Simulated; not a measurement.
# Mo2C: a trial structure relaxed, part 2 of 2

Where does Mo2C go from the start given, TbCd2 type (P6/mmm, No. 191)?

DFT PBE, scalar-relativistic, plane waves, PAW. Earlier steps stand in the parts before.

### 4 The relaxation (candidate A)

File input.yaml:

```yaml
crystal:
  lattice:
    - [4.2222824157, 0.0, 0.0]
    - [-2.1111412079, 3.656603834, 0.0]
    - [0.0, 0.0, 2.6601416672]
  atoms:
    - { symbol: Mo, position: [0.3333333333, 0.6666666667, 0.5] }
    - { symbol: Mo, position: [0.6666666667, 0.3333333333, 0.5] }
    - { symbol: C, position: [0.0, 0.0, 0.0] }
basis:
  ecutwfc: 420
kpoints:
  mp_grid: { grid: [12, 12, 18] }
hamiltonian:
  xc: pbe
scf:
  occupations: { method: gaussian, width: 0.1 }
output:
  forces: true
  stress: true
  eigenvalues: true
relax:
  adjacent_minimum: "off"
  f_tol: 0.01
  max_steps: 80
  cell: { stress_tol: 0.05 }
```

Run with:

```bash
> dft run input.yaml --threads 1 --pin off --max-ram 2560MiB --backend cpu --events-out ev --progress --plain --runs-dir out
```

Standard output, shortened:

```text
Warning: RAYON_NUM_THREADS=1 ignored (pool sized by the plan → 1); use --threads N
[...]
Pseudopotentials: kind: paw
Pseudopotential: Mo, paw, valence charge 14, recommended cutoff 420 eV (normal), Mo.paw
Pseudopotential: C, paw, valence charge 4, recommended cutoff 420 eV (normal), C.paw
Functional definition: PBE
[...]
Crystal: 3 atoms, lattice volume = 41.070 Å³
Basis set: ecut = 420 eV, 807 PW (Γ), exchange–correlation on 60×60×36 points (8 copies of the dense FFT grid, shifted against one another)
Bands: 20, of which v1, the nominal top of the filled ones, is band 16 counted from 1 (15 counted from 0)
Symmetry: 24 space group operations
Space group: P6/mmm (ITA 191), of the structure as read, at distance tolerance 3.5e-5 Å
k-points: 190 of 2592
[...]
SCF iter   1: F=—  HF=-10157.021792 eV  |F-HF|=—  |Δ(HF+E_count)|=         —  Δρ=1.14e-2  dr2=6.68e-2  ethr=1.77e-3  ⟨swp⟩=5.0  Hψ=16356  notcnv=0
[...]
       -0.000000      -0.000000       0.021853
  P = ⅓ Tr σ = -0.0084 GPa (-0.084 kbar)
--- Band table (eV; the first three rows and the last of 190) ---
  k-point 0: bands = ["-43.5386", "-42.9165", "-18.2504", "-18.2504", "-17.0689", "-16.6455", "-16.5664", "-16.5664", "5.9503", "13.1610", "13.4304", "13.4304", "15.7882", "16.8250", "16.8250", "17.7916", "17.9855", "17.9855", "19.8102", "20.8310"]
[...]
--- Relaxed structure (4 steps of the walk, 4 accepted, 1 SCFs on fresh bases) ---
  F+E_penalty+E_count = -10157.02368380 eV   max|allowed force component| = 2.159e-16 eV/Å   (the final SCF, on the basis selected at the relaxed cell)
  cell:  # Å, volume = 41.0166 Å³
    - [4.185582031168413, 2.8616671569226495e-11, 0.0]
    - [-2.0927910156089893, 3.6248203686012075, 0.0]
    - [0.0, 0.0, 2.7034468207397353]
  atoms:
    - { symbol: Mo, position: [0.3333333333333334, 0.6666666666666667, 0.5000000000000001] }
    - { symbol: Mo, position: [0.6666666666666666, 0.3333333333333333, 0.5000000000000001] }
    - { symbol: C, position: [-2.8763994683114916e-35, -3.218716715487836e-35, 0.0] }
```

Run time: 46 s. Hardware: 1 thread of Arm Neoverse V1, shared host; peak memory 0.41 GiB.

Relaxation path:

```csv
step,energy from step 1 (eV/cell),largest force component (eV/Å),pressure (GPa),volume (Å³)
1,0.0000,0.0000,-0.34,41.07
2,-0.0105,0.0000,-0.79,41.18
3,-0.0111,0.0000,0.68,40.87
4,-0.0113,0.0000,-0.01,41.02
5,-0.0114,0.0000,-0.01,41.02
```

Step 1 is the start. Step 5 repeats the geometry before it on a plane-wave basis chosen anew for that cell, so its energy need not be comparable with the rows above.

|  | before | after | change |
| --- | --- | --- | --- |
| a (Å) | 4.222 | 4.186 | -0.9 % |
| b (Å) | 4.222 | 4.186 | -0.9 % |
| c (Å) | 2.660 | 2.703 | +1.6 % |
| volume (Å³/atom) | 13.69 | 13.67 | -0.1 % |
| shortest distance (Å) | 2.438 | 2.417 | -0.9 % |
| space group (0.01 Å) | P6/mmm | P6/mmm | same |

The run keeps the 24 symmetry operations of the start, so it could not have lowered the symmetry.

### 5 Variant: mp_grid.grid [4, 4, 6]

File input.yaml:

```yaml
crystal:
  lattice:
    - [4.1855820312, 0.0, 0.0]
    - [-2.0927910156, 3.6248203686, 0.0]
    - [0.0, 0.0, 2.7034468207]
  atoms:
    - { symbol: Mo, position: [0.3333333333, 0.6666666667, 0.5] }
    - { symbol: Mo, position: [0.6666666667, 0.3333333333, 0.5] }
    - { symbol: C, position: [0.0, 0.0, 0.0] }
basis:
  ecutwfc: 420
kpoints:
  mp_grid: { grid: [4, 4, 6] }
hamiltonian:
  xc: pbe
scf:
  occupations: { method: gaussian, width: 0.1 }
output:
  forces: true
  eigenvalues: true
  stress: true
```

Run with:

```bash
> dft run input.yaml --threads 1 --pin off --max-ram 2560MiB --backend cpu --events-out ev --progress --plain --runs-dir out
```

Standard output, shortened:

```text
Warning: RAYON_NUM_THREADS=1 ignored (pool sized by the plan → 1); use --threads N
[...]
Pseudopotentials: kind: paw
Pseudopotential: Mo, paw, valence charge 14, recommended cutoff 420 eV (normal), Mo.paw
Pseudopotential: C, paw, valence charge 4, recommended cutoff 420 eV (normal), C.paw
Functional definition: PBE
[...]
Crystal: 3 atoms, lattice volume = 41.017 Å³
Basis set: ecut = 420 eV, 795 PW (Γ), exchange–correlation on 60×60×40 points (8 copies of the dense FFT grid, shifted against one another)
Bands: 20, of which v1, the nominal top of the filled ones, is band 16 counted from 1 (15 counted from 0)
Symmetry: 24 space group operations
Space group: P6/mmm (ITA 191), of the structure as read, at distance tolerance 3.4e-5 Å
k-points: 16 of 96
[...]
SCF iter   1: F=—  HF=-10157.033279 eV  |F-HF|=—  |Δ(HF+E_count)|=         —  Δρ=9.05e-3  dr2=4.37e-2  ethr=1.77e-3  ⟨swp⟩=5.0  Hψ=1398  notcnv=0
[...]
SCF iter   6: F=-10157.027870 eV  HF=-10157.027870 eV  |F-HF|=8.04e-10  |Δ(HF+E_count)|=   5.24e-8  Δρ=5.24e-6  dr2=6.25e-9  ethr=3.13e-10  ⟨swp⟩=4.9  Hψ=1306  notcnv=0
[...]
SCF converged after 6 iterations
Free energy (F): -10157.027870 eV
[...]
E sigma→0 (E₀):  -10157.019969 eV
Entropy (-TS):   -0.015801 eV (-5.267 meV/atom)
Fermi energy:    17.653255 eV
[...]
--- Forces (eV/Å), atoms counted from 1 ---
  atom   1  Mo    -0.00000000     0.00000000     0.00000000
  atom   2  Mo    -0.00000000    -0.00000000     0.00000000
  atom   3  C      0.00000000    -0.00000000     0.00000000
[...]
--- Stress (GPa, compression-positive) ---
        1.982086       0.000000       0.000000
        0.000000       1.982086       0.000000
        0.000000       0.000000      -4.534485
  P = ⅓ Tr σ = -0.1901 GPa (-1.901 kbar)
--- Band table (eV; the first three rows and the last of 16) ---
  k-point 0: bands = ["-43.5071", "-42.8845", "-18.2211", "-18.2211", "-17.0393", "-16.6156", "-16.5360", "-16.5360", "5.9229", "13.1867", "13.4238", "13.4238", "15.8203", "16.8481", "16.8481", "17.7912", "18.0103", "18.0103", "19.7551", "20.8558"]
[...]
```

Wall time 1 s (1 thread of Arm Neoverse V1, shared host); peak memory 0.27 GiB.

| run | ending | energy change | pressure (GPa) | gap (eV) | force (eV/Å) | cycles | time |
| --- | --- | --- | --- | --- | --- | --- | --- |
| step 4 | converged | 0 | 0.0 | 0.00 | 0.00 | - | 46 s |
| variant | converged | -1.4 meV/atom | -0.2 | 0.00 | 0.00 | 6 | 1 s |

Changing the k-point mesh moves the energy by -1.4 meV/atom. Sampling errors of the energy have no fixed sign.

### 6 Ranking

The summary covers parts 1 to 2.

Formation energies count from the elements, computed with the same settings in runs not shown here.

Rows marked E are candidates relaxed earlier by the same steps.

| candidate | start | space group at the end | atoms | volume (Å³/atom) | energy above the lowest (meV/atom) | gap on the mesh (eV) | formation energy (eV/atom) |
| --- | --- | --- | --- | --- | --- | --- | --- |
| A | TbCd2 type (P6/mmm, No. 191) | P6/mmm | 3 | 13.67 | 0.0 | 0.00 | +1.992 |
| E1 | beta-cristobalite type (Fd-3m, No. 227) | Fd-3m | 6 | 29.70 | 517.0 | 0.00 | +2.509 |

What this shows: The lowest is A, in P6/mmm; E1 follows 517 meV/atom higher. The ranking holds among these candidates alone. The lowest formation energy here, +1.99 eV/atom, is positive, so the elements lie lower than the structures tried; another structure of the compound can lie lower.
